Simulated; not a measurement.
# WS2: gaps at several levels of theory, part 3 of 4

How do gap and band edges of WS2 move from rung to rung, and at what price?

DFT PBE+D3(BJ), scalar-relativistic, plane waves, PAW. Steps at another level of theory say so in their titles or inputs.

### 4 Relaxing cell and atoms

input.yaml reads:

```yaml
crystal:
  lattice:
    - [3.1579480265, 0.0, 0.0]
    - [-1.5789740133, 2.7348632148, 0.0]
    - [0.0, 0.0, 12.1962166155]
  atoms:
    - { symbol: W, position: [0.3333333333, 0.6666666667, 0.25] }
    - { symbol: W, position: [0.6666666667, 0.3333333333, 0.75] }
    - { symbol: S, position: [0.3333333333, 0.6666666667, 0.620906298] }
    - { symbol: S, position: [0.6666666667, 0.3333333333, 0.120906298] }
    - { symbol: S, position: [0.3333333333, 0.6666666667, 0.879093702] }
    - { symbol: S, position: [0.6666666667, 0.3333333333, 0.379093702] }
basis:
  ecutwfc: 420
kpoints:
  mp_grid: { grid: [12, 12, 4] }
hamiltonian:
  xc: pbe
  dispersion: d3bj
scf:
  occupations: { method: gaussian, width: 0.02 }
output:
  forces: true
  stress: true
  eigenvalues: true
relax:
  adjacent_minimum: "off"
  f_tol: 0.005
  max_steps: 80
  cell: { stress_tol: 0.05 }
```

Launch:

```sh
$ dft run input.yaml --threads 2 --pin off --max-ram 5120MiB --backend cpu --events-out ev --progress --plain --runs-dir out
```

Standard output:

```text
Warning: RAYON_NUM_THREADS=2 ignored (pool sized by the plan → 2); use --threads N
Engine: dft, aarch64-unknown-linux-gnu
Pseudopotentials: kind: paw
Pseudopotential: W, paw, valence charge 14, recommended cutoff 420 eV (normal), W.paw
Pseudopotential: S, paw, valence charge 6, recommended cutoff 420 eV (normal), S.paw
Functional definition: PBE
  parameter kappa = 0.804
  parameter beta = 0.06672455060314922
  exchange = pbe_x(kappa = kappa, mu = beta*pi^2/3)
  correlation = pbe_c(beta = beta)
Crystal: 6 atoms, lattice volume = 105.333 Å³
Basis set: ecut = 420 eV, 2033 PW (Γ), exchange–correlation on 48×48×180 points (8 copies of the dense FFT grid, shifted against one another)
Bands: 32, of which v1, the nominal top of the filled ones, is band 26 counted from 1 (25 counted from 0)
Symmetry: 24 space group operations
Space group: P63/mmc (ITA 194), of the structure as read, at distance tolerance 4.7e-5 Å
k-points: 57 of 576
Non-local potential: W, projectors of the file, l = 0: 3, l = 1: 2, l = 2: 2, l = 3: 1
Non-local potential: S, projectors of the file, l = 0: 2, l = 1: 2, l = 2: 2
PAW form: soft (Blöchl's): semilocal exchange-correlation on the pseudo side does not see the compensation charge
PAW one-centre angular grid: W, 590 points (default); XC on 64 Gauss nodes
PAW one-centre angular grid: S, 110 points (default); XC on 64 Gauss nodes
Initial density: superposition of atomic densities (neutral atoms: chi_scale 0, normalization atom), corrected by the library's trained network
Initial wavefunctions: pseudopotential atomic-orbital guess
Functional: x = pbe(κ = 0.804, μ = 0.2195149727645171), c = pbe(β = 0.06672455060314922)
SCF iter   1: F=—  HF=-24385.309139 eV  |F-HF|=—  |Δ(HF+E_count)|=         —  Δρ=5.13e-3  dr2=1.08e-2  ethr=1.77e-3  ⟨swp⟩=6.6  Hψ=8674  notcnv=0
preconditioner: auto → Resta (q_TF=auto, 2.425 Å⁻¹)  ε∞=7.6  [insulator: Δε(μ)=0.913 eV  Ē_g=8.436 eV  σ=0.020 eV  W_gap=1.00  n_scr=26 (ndim 8)  ℏωp=21.7 eV  f_vac=0.013  D(μ)=0.00/eV (n_scr^D=0)  ε∞_Penn≈7.6]
SCF iter   2: F=—  HF=-24385.314647 eV  |F-HF|=—  |Δ(HF+E_count)|=   5.51e-3  Δρ=2.83e-3  dr2=2.38e-3  ethr=2.08e-5  ⟨swp⟩=2.1  Hψ=3162  notcnv=0  defer=82
SCF iter   3: F=—  HF=-24385.318968 eV  |F-HF|=—  |Δ(HF+E_count)|=   4.32e-3  Δρ=8.29e-4  dr2=3.89e-4  ethr=4.57e-6  ⟨swp⟩=2.0  Hψ=2793  notcnv=0  defer=82
SCF iter   4: F=—  HF=-24385.319280 eV  |F-HF|=—  |Δ(HF+E_count)|=   3.12e-4  Δρ=9.24e-5  dr2=1.62e-5  ethr=7.48e-7  ⟨swp⟩=2.0  Hψ=2624  notcnv=0  defer=82
SCF iter   5: F=—  HF=-24385.319373 eV  |F-HF|=—  |Δ(HF+E_count)|=   9.26e-5  Δρ=3.03e-5  dr2=1.11e-6  ethr=3.11e-8  ⟨swp⟩=2.0  Hψ=2591  notcnv=0  defer=82
SCF iter   6: F=-24385.319373 eV  HF=-24385.319373 eV  |F-HF|=6.02e-8  |Δ(HF+E_count)|=   6.09e-7  Δρ=8.85e-6  dr2=9.71e-8  ethr=1.92e-10  ⟨swp⟩=7.8  Hψ=9075  notcnv=0
SCF 1 converged in 6 iterations: F = -24385.319373 eV  dr2 = 9.71e-8
relax step   1: F+E_penalty+E_count = -24385.31937321 eV  Δ(F+E_penalty+E_count) = +0.000e0 eV  max|allowed force component| = 8.545e-3 eV/Å  Δτ_max = 0.0000 Å  P = -0.426 GPa  Ω = 105.333 Å³  (6 SCF iters, dr2 threshold 1.00e-7 eV, accepted)
Crystal: 6 atoms, lattice volume = 103.671 Å³
Basis set: ecut = 420 eV, 2009 PW (Γ), exchange–correlation on 48×48×180 points (8 copies of the dense FFT grid, shifted against one another)
Initial density: handed on by an earlier stage of this run
Initial wavefunctions: those handed on with the density
iter 1 solved again at ethr=6.26e-6 eV; its pass at ethr=3.10e-3 eV (dr2=3.26e-3 eV) is discarded
SCF iter   1: F=—  HF=-24385.319145 eV  |F-HF|=—  |Δ(HF+E_count)|=         —  Δρ=1.44e-3  dr2=3.28e-3  ethr=6.26e-6  ⟨swp⟩=2.3  Hψ=9854  notcnv=0
preconditioner: auto → Resta (q_TF=auto, 2.432 Å⁻¹)  ε∞=7.7  [insulator: Δε(μ)=0.858 eV  Ē_g=8.485 eV  σ=0.020 eV  W_gap=1.00  n_scr=26 (ndim 8)  ℏωp=21.9 eV  f_vac=0.007  D(μ)=0.00/eV (n_scr^D=0)  ε∞_Penn≈7.7]
SCF iter   2: F=—  HF=-24385.318608 eV  |F-HF|=—  |Δ(HF+E_count)|=   5.36e-4  Δρ=8.25e-4  dr2=7.80e-4  ethr=6.26e-6  ⟨swp⟩=2.2  Hψ=2490  notcnv=0
SCF iter   3: F=—  HF=-24385.318487 eV  |F-HF|=—  |Δ(HF+E_count)|=   1.22e-4  Δρ=2.44e-4  dr2=1.99e-4  ethr=1.50e-6  ⟨swp⟩=2.0  Hψ=2609  notcnv=0
SCF iter   4: F=—  HF=-24385.318482 eV  |F-HF|=—  |Δ(HF+E_count)|=   5.21e-6  Δρ=9.53e-5  dr2=1.38e-5  ethr=3.83e-7  ⟨swp⟩=2.0  Hψ=2333  notcnv=0
SCF iter   5: F=—  HF=-24385.318489 eV  |F-HF|=—  |Δ(HF+E_count)|=   7.75e-6  Δρ=2.43e-5  dr2=7.00e-7  ethr=2.65e-8  ⟨swp⟩=2.0  Hψ=2842  notcnv=0
SCF iter   6: F=-24385.318490 eV  HF=-24385.318490 eV  |F-HF|=4.25e-8  |Δ(HF+E_count)|=   9.53e-7  Δρ=3.76e-6  dr2=1.66e-8  ethr=9.48e-10  ⟨swp⟩=6.6  Hψ=7572  notcnv=0
SCF 2 converged in 6 iterations: F = -24385.318490 eV  dr2 = 1.66e-8
relax step   2: F+E_penalty+E_count = -24385.31849044 eV  Δ(F+E_penalty+E_count) = +8.828e-4 eV  max|allowed force component| = 5.900e-2 eV/Å  Δτ_max = 0.0187 Å  P = +0.340 GPa  Ω = 103.671 Å³  energy of the carried Pulay correction = +3.035e-4 eV  (6 SCF iters, dr2 threshold 4.93e-7 eV, rejected (line search))
Crystal: 6 atoms, lattice volume = 104.653 Å³
iter 1 solved again at ethr=2.58e-6 eV; its pass at ethr=3.10e-3 eV (dr2=1.34e-3 eV) is discarded
SCF iter   1: F=—  HF=-24385.320490 eV  |F-HF|=—  |Δ(HF+E_count)|=         —  Δρ=8.65e-4  dr2=1.24e-3  ethr=2.58e-6  ⟨swp⟩=2.1  Hψ=9412  notcnv=0
preconditioner: auto → Resta (q_TF=auto, 2.428 Å⁻¹)  ε∞=7.6  [insulator: Δε(μ)=0.896 eV  Ē_g=8.469 eV  σ=0.020 eV  W_gap=1.00  n_scr=26 (ndim 8)  ℏωp=21.8 eV  f_vac=0.011  D(μ)=0.00/eV (n_scr^D=0)  ε∞_Penn≈7.6]
SCF iter   2: F=—  HF=-24385.320289 eV  |F-HF|=—  |Δ(HF+E_count)|=   2.01e-4  Δρ=4.98e-4  dr2=2.95e-4  ethr=2.38e-6  ⟨swp⟩=2.3  Hψ=2471  notcnv=0
SCF iter   3: F=—  HF=-24385.320242 eV  |F-HF|=—  |Δ(HF+E_count)|=   4.64e-5  Δρ=1.49e-4  dr2=7.79e-5  ethr=5.67e-7  ⟨swp⟩=2.0  Hψ=2594  notcnv=0
SCF iter   4: F=—  HF=-24385.320295 eV  |F-HF|=—  |Δ(HF+E_count)|=   5.29e-5  Δρ=5.80e-5  dr2=5.39e-6  ethr=1.50e-7  ⟨swp⟩=2.0  Hψ=2345  notcnv=0
SCF iter   5: F=—  HF=-24385.320298 eV  |F-HF|=—  |Δ(HF+E_count)|=   2.93e-6  Δρ=1.62e-5  dr2=3.07e-7  ethr=1.04e-8  ⟨swp⟩=2.0  Hψ=2847  notcnv=0
SCF iter   6: F=—  HF=-24385.320298 eV  |F-HF|=—  |Δ(HF+E_count)|=   7.09e-7  Δρ=2.62e-6  dr2=8.62e-9  ethr=5.91e-10  ⟨swp⟩=2.0  Hψ=2775  notcnv=0
SCF iter   7: F=—  HF=-24385.320298 eV  |F-HF|=—  |Δ(HF+E_count)|=   2.47e-8  Δρ=4.31e-7  dr2=3.57e-10  ethr=1.66e-11  ⟨swp⟩=2.1  Hψ=2877  notcnv=0
SCF iter   8: F=-24385.320298 eV  HF=-24385.320298 eV  |F-HF|=1.82e-11  |Δ(HF+E_count)|=  4.37e-10  Δρ=1.07e-7  dr2=1.53e-11  ethr=1.00e-12  ⟨swp⟩=5.2  Hψ=7070  notcnv=0
SCF 3 converged in 8 iterations: F = -24385.320298 eV  dr2 = 1.53e-11
relax step   3: F+E_penalty+E_count = -24385.32029759 eV  Δ(F+E_penalty+E_count) = -9.244e-4 eV  max|allowed force component| = 1.334e-2 eV/Å  Δτ_max = 0.0073 Å  P = -0.082 GPa  Ω = 104.653 Å³  energy of the carried Pulay correction = +1.237e-4 eV  (8 SCF iters, accepted)
Crystal: 6 atoms, lattice volume = 104.572 Å³
iter 1 solved again at ethr=1.42e-8 eV; its pass at ethr=3.10e-3 eV (dr2=7.36e-6 eV) is discarded
SCF iter   1: F=—  HF=-24385.320277 eV  |F-HF|=—  |Δ(HF+E_count)|=         —  Δρ=8.25e-5  dr2=8.27e-6  ethr=1.42e-8  ⟨swp⟩=3.1  Hψ=10040  notcnv=0
preconditioner: auto → Resta (q_TF=auto, 2.428 Å⁻¹)  ε∞=7.6  [insulator: Δε(μ)=0.888 eV  Ē_g=8.472 eV  σ=0.020 eV  W_gap=1.00  n_scr=26 (ndim 8)  ℏωp=21.8 eV  f_vac=0.009  D(μ)=0.00/eV (n_scr^D=0)  ε∞_Penn≈7.6]
SCF iter   2: F=—  HF=-24385.320332 eV  |F-HF|=—  |Δ(HF+E_count)|=   5.53e-5  Δρ=4.51e-5  dr2=2.06e-6  ethr=1.42e-8  ⟨swp⟩=2.3  Hψ=2433  notcnv=0
SCF iter   3: F=—  HF=-24385.320332 eV  |F-HF|=—  |Δ(HF+E_count)|=   3.34e-7  Δρ=1.33e-5  dr2=4.23e-7  ethr=3.97e-9  ⟨swp⟩=2.0  Hψ=2770  notcnv=0
SCF iter   4: F=-24385.320332 eV  HF=-24385.320332 eV  |F-HF|=2.38e-8  |Δ(HF+E_count)|=   2.42e-8  Δρ=4.62e-6  dr2=2.66e-8  ethr=1.20e-10  ⟨swp⟩=3.9  Hψ=7225  notcnv=0
SCF 4 converged in 4 iterations: F = -24385.320332 eV  dr2 = 2.66e-8
relax step   4: F+E_penalty+E_count = -24385.32033197 eV  Δ(F+E_penalty+E_count) = -3.438e-5 eV  max|allowed force component| = 6.549e-3 eV/Å  Δτ_max = 0.0003 Å  P = +0.031 GPa  Ω = 104.572 Å³  energy of the carried Pulay correction = +1.384e-4 eV  (4 SCF iters, dr2 threshold 6.23e-8 eV, accepted)
Crystal: 6 atoms, lattice volume = 104.591 Å³
iter 1 solved again at ethr=9.46e-10 eV; its pass at ethr=3.10e-3 eV (dr2=4.92e-7 eV) is discarded
SCF iter   1: F=—  HF=-24385.320278 eV  |F-HF|=—  |Δ(HF+E_count)|=         —  Δρ=2.61e-5  dr2=5.48e-7  ethr=9.46e-10  ⟨swp⟩=3.2  Hψ=10475  notcnv=0
preconditioner: auto → Resta (q_TF=auto, 2.428 Å⁻¹)  ε∞=7.6  [insulator: Δε(μ)=0.889 eV  Ē_g=8.471 eV  σ=0.020 eV  W_gap=1.00  n_scr=26 (ndim 8)  ℏωp=21.8 eV  f_vac=0.009  D(μ)=0.00/eV (n_scr^D=0)  ε∞_Penn≈7.6]
SCF iter   2: F=—  HF=-24385.320335 eV  |F-HF|=—  |Δ(HF+E_count)|=   5.72e-5  Δρ=1.40e-5  dr2=1.58e-7  ethr=9.46e-10  ⟨swp⟩=2.0  Hψ=2491  notcnv=0
SCF iter   3: F=—  HF=-24385.320335 eV  |F-HF|=—  |Δ(HF+E_count)|=   3.68e-8  Δρ=3.71e-6  dr2=2.60e-8  ethr=3.03e-10  ⟨swp⟩=2.0  Hψ=2817  notcnv=0
SCF iter   4: F=-24385.320335 eV  HF=-24385.320335 eV  |F-HF|=2.66e-10  |Δ(HF+E_count)|=   4.38e-9  Δρ=1.04e-6  dr2=9.64e-10  ethr=2.68e-11  ⟨swp⟩=4.9  Hψ=6257  notcnv=0
SCF 5 converged in 4 iterations: F = -24385.320335 eV  dr2 = 9.64e-10
relax step   5: F+E_penalty+E_count = -24385.32033469 eV  Δ(F+E_penalty+E_count) = -2.721e-6 eV  max|allowed force component| = 8.421e-5 eV/Å  Δτ_max = 0.0000 Å  P = +0.000 GPa  Ω = 104.591 Å³  energy of the carried Pulay correction = +1.350e-4 eV  (4 SCF iters, dr2 threshold 1.39e-8 eV, accepted)
Initial wavefunctions: pseudopotential atomic-orbital guess (no wavefunctions were taken with the density)
iter 1 solved again at ethr=1.89e-7 eV; its pass at ethr=3.10e-3 eV (dr2=9.83e-5 eV) is discarded
SCF iter   1: F=—  HF=-24385.320140 eV  |F-HF|=—  |Δ(HF+E_count)|=         —  Δρ=1.29e-5  dr2=2.61e-8  ethr=1.89e-7  ⟨swp⟩=3.1  Hψ=13531  notcnv=0
eigensolver tolerance schedule: the retry pair's looser diagonalisation over-reported the residual by 3768.91 of it (diagonalisation noise at 0.30 of the residual, at the tolerance the schedule requests for it); recorded, not acted on — ethr = c·dr2/N_el stays at c = 1.0e-1
SCF iter   2: F=—  HF=-24385.320196 eV  |F-HF|=—  |Δ(HF+E_count)|=   5.59e-5  Δρ=6.58e-6  dr2=6.97e-9  ethr=5.02e-11  ⟨swp⟩=3.3  Hψ=4275  notcnv=0
SCF iter   3: F=—  HF=-24385.320196 eV  |F-HF|=—  |Δ(HF+E_count)|=   3.95e-9  Δρ=1.11e-6  dr2=1.23e-9  ethr=1.34e-11  ⟨swp⟩=2.0  Hψ=3284  notcnv=0
SCF iter   4: F=-24385.320196 eV  HF=-24385.320196 eV  |F-HF|=2.91e-11  |Δ(HF+E_count)|=  1.02e-10  Δρ=3.01e-7  dr2=3.24e-11  ethr=1.00e-12  ⟨swp⟩=4.8  Hψ=7885  notcnv=0
SCF 6 converged in 4 iterations: F = -24385.320196 eV  dr2 = 3.24e-11
relax step   6: F+E_penalty+E_count = -24385.32019604 eV  Δ(F+E_penalty+E_count) = +1.386e-4 eV  max|allowed force component| = 1.097e-4 eV/Å  Δτ_max = 0.0000 Å  P = +0.000 GPa  Ω = 104.591 Å³  stress off target by 6.11e-4 GPa  SCF on the basis re-selected at this cell (its energy is not comparable with the rows above)  (4 SCF iters)
basis re-selected at this cell: Δ(F+E_penalty+E_count) = +1.386e-4 eV, ΔP = -0.000 GPa vs the last step (what re-selecting the basis moved, of the pressure what is left beyond the Pulay correction that the steps carried, after the strain that the cell walked since its last selection, with what the two solves' SCF thresholds leave and, on support functions, any second-order correction that the steps lacked; it is no measure of the basis error at this ecutwfc). This SCF's stress stands 6.11e-4 GPa from its target on what of the cell is left free (relax.cell.stress_tol is 5.00e-2 GPa) and its largest allowed force component is 1.10e-4 eV/Å (relax.f_tol is 5.00e-3 eV/Å): within both
SCF converged after 4 iterations
Free energy (F): -24385.320196 eV
Harris-Foulkes:  -24385.320196 eV  (|F-HF|=2.91e-11)
Internal energy: -24385.320196 eV  (E = F + TS)
E sigma→0 (E₀):  -24385.320196 eV
Fermi energy:    12.516991 eV
--- Per-component energies (eV) ---
  E_band       = -357.240805
  E_kinetic    = 1334.642086
  E_local      = -3359.453764  (includes V_loc(G=0)·N_el)
  E_nonlocal   = 114.824982
  E_hartree    = 1327.187455
  E_xc         = -925.246971
  E_vxc        = -831.362618  (∫ρ·V_xc dr)
  E_paw        = -19526.335843  (= ΣΔE_a)
  E_vpaw       = -270.266171  (= ΣTr[D̂ρ^β])
  E_aug_tail   = -0.000123  (compensation charges beyond the density's cutoff)
  E_ewald      = -3348.326380
  E_disp       = -2.611638  (pairwise vdW)
  E_smearing   = -0.000000  (= −TS)
  E_closure    = 0.000000  (closes the sum)
  Σ components = -24385.320196   (vs F -24385.320196, Δ=0.00e0)
--- Forces (eV/Å), atoms counted from 1 ---
  atom   1  W      0.00000000     0.00000000     0.00000000
  atom   2  W      0.00000000    -0.00000000     0.00000000
  atom   3  S      0.00000000     0.00000000    -0.00010973
  atom   4  S     -0.00000000    -0.00000000    -0.00010973
  atom   5  S      0.00000000     0.00000000     0.00010973
  atom   6  S     -0.00000000    -0.00000000     0.00010973
  max |Σ_I F_I| component: 3.47e-18 eV/Å
--- Stress (GPa, compression-positive) ---
        0.000611      -0.000000       0.000000
        0.000000       0.000611       0.000000
        0.000000       0.000000      -0.000382
  P = ⅓ Tr σ = 0.0003 GPa (0.003 kbar)
--- Band table (eV; the first three rows and the last of 57) ---
  k-point 0: bands = ["-62.5176", "-62.5176", "-26.8185", "-26.8184", "-26.6363", "-26.6363", "-26.6363", "-26.6363", "-3.6375", "-3.3536", "-2.1294", "-1.6006", "4.3060", "5.5104", "8.0797", "8.5560", "8.5560", "8.5742", "8.5742", "9.7821", "9.7821", "9.8504", "9.8504", "10.6531", "10.7745", "12.0728", "14.3210", "14.3210", "14.3341", "14.3341", "14.3401", "14.3401"]
  k-point 1: bands = ["-62.5176", "-62.5176", "-26.8185", "-26.8184", "-26.6363", "-26.6363", "-26.6363", "-26.6363", "-3.6042", "-3.4068", "-2.0429", "-1.6726", "4.4462", "5.2732", "8.4035", "8.5586", "8.5586", "8.5714", "8.5714", "9.7920", "9.7920", "9.8403", "9.8403", "9.9421", "11.3383", "11.9993", "14.3094", "14.3094", "14.3162", "14.3162", "14.3962", "14.3962"]
  k-point 2: bands = ["-62.5176", "-62.5176", "-26.8185", "-26.8185", "-26.6363", "-26.6363", "-26.6363", "-26.6363", "-3.5148", "-3.5148", "-1.8512", "-1.8512", "4.8181", "4.8181", "8.5649", "8.5649", "8.5649", "8.5649", "9.1224", "9.1224", "9.8162", "9.8162", "9.8162", "9.8162", "11.7639", "11.7639", "14.3076", "14.3076", "14.3076", "14.3076", "14.4746", "14.4746"]
  k-point 56: bands = ["-62.4961", "-62.4961", "-26.9094", "-26.9094", "-26.8737", "-26.8737", "-26.7414", "-26.7414", "-0.9507", "-0.9507", "-0.8874", "-0.8874", "5.5090", "5.5090", "5.9091", "5.9091", "6.8276", "6.8276", "7.2023", "7.2023", "8.2851", "8.2851", "8.8996", "8.8996", "11.3629", "11.3629", "13.3305", "13.3305", "14.5714", "14.5714", "15.4333", "15.4333"]
--- Relaxed structure (5 steps of the walk, 4 accepted, 1 SCFs on fresh bases) ---
  F+E_penalty+E_count = -24385.32019604 eV   max|allowed force component| = 1.097e-4 eV/Å   (the final SCF, on the basis selected at the relaxed cell)
  cell:  # Å, volume = 104.5909 Å³
    - [3.1540865495936097, 2.883226853431932e-11, 0.0]
    - [-1.5770432748217742, 2.7315190776684566, 0.0]
    - [0.0, 0.0, 12.13992145871283]
  atoms:
    - { symbol: W, position: [0.33333333333333337, 0.6666666666666667, 0.25] }
    - { symbol: W, position: [0.6666666666666667, 0.3333333333333333, 0.7500000000000001] }
    - { symbol: S, position: [0.33333333333333337, 0.6666666666666667, 0.6202876855090267] }
    - { symbol: S, position: [0.6666666666666667, 0.3333333333333333, 0.12028768550902663] }
    - { symbol: S, position: [0.33333333333333337, 0.6666666666666667, 0.8797123144909735] }
    - { symbol: S, position: [0.6666666666666667, 0.3333333333333333, 0.37971231449097337] }
```

Run time: 30 s. Hardware: 2 threads of Arm Neoverse V2, shared host; peak memory 0.48 GiB.

The steps of the relaxation:

```csv
step,energy from step 1 (eV/cell),largest force component (eV/Å),pressure (GPa),volume (Å³)
1,0.0000,0.0085,-0.43,105.33
2,0.0009,0.0590,0.34,103.67
3,-0.0009,0.0133,-0.08,104.65
4,-0.0010,0.0065,0.03,104.57
5,-0.0010,0.0001,0.00,104.59
6,-0.0008,0.0001,0.00,104.59
```

Step 1 is the start. Step 6 repeats the geometry before it on a plane-wave basis chosen anew for that cell, so its energy need not be comparable with the rows above. Step 2 was tried and not accepted.

|  | before | after | change |
| --- | --- | --- | --- |
| a (Å) | 3.158 | 3.154 | -0.1 % |
| b (Å) | 3.158 | 3.154 | -0.1 % |
| c (Å) | 12.196 | 12.140 | -0.5 % |
| volume (Å³/atom) | 17.56 | 17.43 | -0.7 % |
| shortest distance (Å) | 2.409 | 2.407 | -0.1 % |
| space group (0.01 Å) | P6_3/mmc | P6_3/mmc | same |

Forces and stress were held to the start's 24 operations: a distortion of lower symmetry was not tested.

### 5 Band edges over the whole zone

input.yaml reads:

```yaml
crystal:
  lattice:
    - [3.1540865496, 0.0, 0.0]
    - [-1.5770432748, 2.7315190777, 0.0]
    - [0.0, 0.0, 12.1399214587]
  atoms:
    - { symbol: W, position: [0.3333333333, 0.6666666667, 0.25] }
    - { symbol: W, position: [0.6666666667, 0.3333333333, 0.75] }
    - { symbol: S, position: [0.3333333333, 0.6666666667, 0.6202876855] }
    - { symbol: S, position: [0.6666666667, 0.3333333333, 0.1202876855] }
    - { symbol: S, position: [0.3333333333, 0.6666666667, 0.8797123145] }
    - { symbol: S, position: [0.6666666667, 0.3333333333, 0.3797123145] }
basis:
  ecutwfc: 420
kpoints:
  mp_grid: { grid: [12, 12, 4] }
  band_path: { path: [VBM, CBM], npoints: 2 }
hamiltonian:
  xc: pbe
  dispersion: d3bj
scf:
  occupations: { method: gaussian, width: 0.02 }
output:
  forces: true
  stress: true
  eigenvalues: true
```

Launch:

```sh
$ dft run input.yaml --threads 2 --pin off --max-ram 5120MiB --backend cpu --events-out ev --progress --plain --runs-dir out
```

Standard output, shortened:

```text
Warning: RAYON_NUM_THREADS=2 ignored (pool sized by the plan → 2); use --threads N
[...]
[... 4 set-up lines as earlier in the session ...]
[...]
Crystal: 6 atoms, lattice volume = 104.591 Å³
[...]
  atom   3  S     -0.00000000    -0.00000000    -0.00011540
  atom   4  S      0.00000000     0.00000000    -0.00011540
  atom   5  S      0.00000000    -0.00000000     0.00011540
  atom   6  S      0.00000000     0.00000000     0.00011540
[...]
--- Stress (GPa, compression-positive) ---
        0.000682       0.000000      -0.000000
       -0.000000       0.000682      -0.000000
       -0.000000      -0.000000      -0.000426
  P = ⅓ Tr σ = 0.0003 GPa (0.003 kbar)
--- Band table (eV; the first three rows and the last of 57) ---
[...]
```

It took 11 s on 2 threads of Arm Neoverse V2, shared host; peak memory 0.45 GiB.

[end of part 3 of 4]
